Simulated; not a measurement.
# Ti (Titanium): the cost of one run

All numbers are computed with the Python package of the program. Level of theory: DFT PBE, plane waves, PAW.

## Step 1: The system

The structure is hexagonal, space group P6_3/mmc (No. 194). The conventional cell has a = 2.950 Å, b = 2.950 Å, c = 4.680 Å, α = 90.00°, β = 90.00°, γ = 120.00°. Ti (site symmetry -6m2) is surrounded by 12 Ti at 2.89 to 2.95 Å.

The script holds or builds the structure itself.

## Step 2: The script

defect_ti.py reads:

```python
import warnings

import dft
import numpy as np

warnings.simplefilter("ignore", dft.DeckWarning)

vectors = np.array([
    [2.95, 0.0, 0.0],
    [-1.475, 2.554775, 0.0],
    [0.0, 0.0, 4.68],
])
xtal = (
    dft.Lattice.of(vectors)
    .atom("Ti", (1 / 3, 2 / 3, 0.25))
    .atom("Ti", (2 / 3, 1 / 3, 0.75))
)
host = xtal.supercell(2, 2, 2)
defective = host.substitution("Hf", at=(2 / 3, 1 / 3, 0.75), replaces="Ti")

def with_settings(structure):
    return (
        structure.calculation()
        .kpoints(3, 3, 2)
        .basis(16 * dft.Ha)
        .functional("pbe")
        .occupations("cold", width=0.1)
        .band_table()
    )


perfect = with_settings(host).run(threads=1).report
calc = (
    with_settings(defective)
    .relax(force_tolerance=0.03, max_steps=40)
)
outcome = calc.run(threads=1)
rep = outcome.report

n_host, n_defect = len(perfect["lattice"]["sites"]), len(rep["lattice"]["sites"])
print(f"perfect cell: {n_host} atoms, F = {perfect['free_energy_ev']:.4f} eV")
print(f"defect cell:  {n_defect} atoms, F = {rep['free_energy_ev']:.4f} eV")
print(f"difference {rep['free_energy_ev'] - perfect['free_energy_ev']:.4f} eV (no chemical potentials)")

for label, run in (("perfect", perfect), ("defect", rep)):
    levels, filled = np.array(run["eigenvalues_ev"][0]), np.array(run["occupations"][0])
    top = int(np.argmin(np.abs(levels - run["fermi_energy_ev"])))
    window = slice(max(top - 3, 0), top + 4)
    print(label, "levels near E_F at the first k-point:", ", ".join(f"{e - run['fermi_energy_ev']:.2f} ({f:.2f})" for e, f in zip(levels[window], filled[window])))

for site in outcome.lattice.sites:
    print(f"{site.symbol:2s}", " ".join(f"{v:8.4f}" for v in site.position_ang))
```

## Step 3: The calls as engine input

The package turns the script's settings into the engine's input (first run):

```yaml
crystal:
  lattice:
    - [2.95, 0.0, 0.0]
    - [-1.475, 2.554775, 0.0]
    - [0.0, 0.0, 4.68]
  atoms:
    - { symbol: Ti, position: [0.3333333333333333, 0.6666666666666666, 0.25] }
    - { symbol: Ti, position: [0.6666666666666666, 0.3333333333333333, 0.75] }
  supercell: [2, 2, 2]
basis:
  ecutwfc: 435.382179935808
kpoints:
  mp_grid:
    grid: [3, 3, 2]
hamiltonian:
  xc: pbe
scf:
  occupations:
    method: cold
    width: 0.1
output:
  eigenvalues: true
```

## Step 4: Launch

The run is started by

```bash
python defect_ti.py
```

What time and memory should one allow on 1 thread of Arm Neoverse V1, shared host?

About 92 s, with a peak of 0.75 GiB.
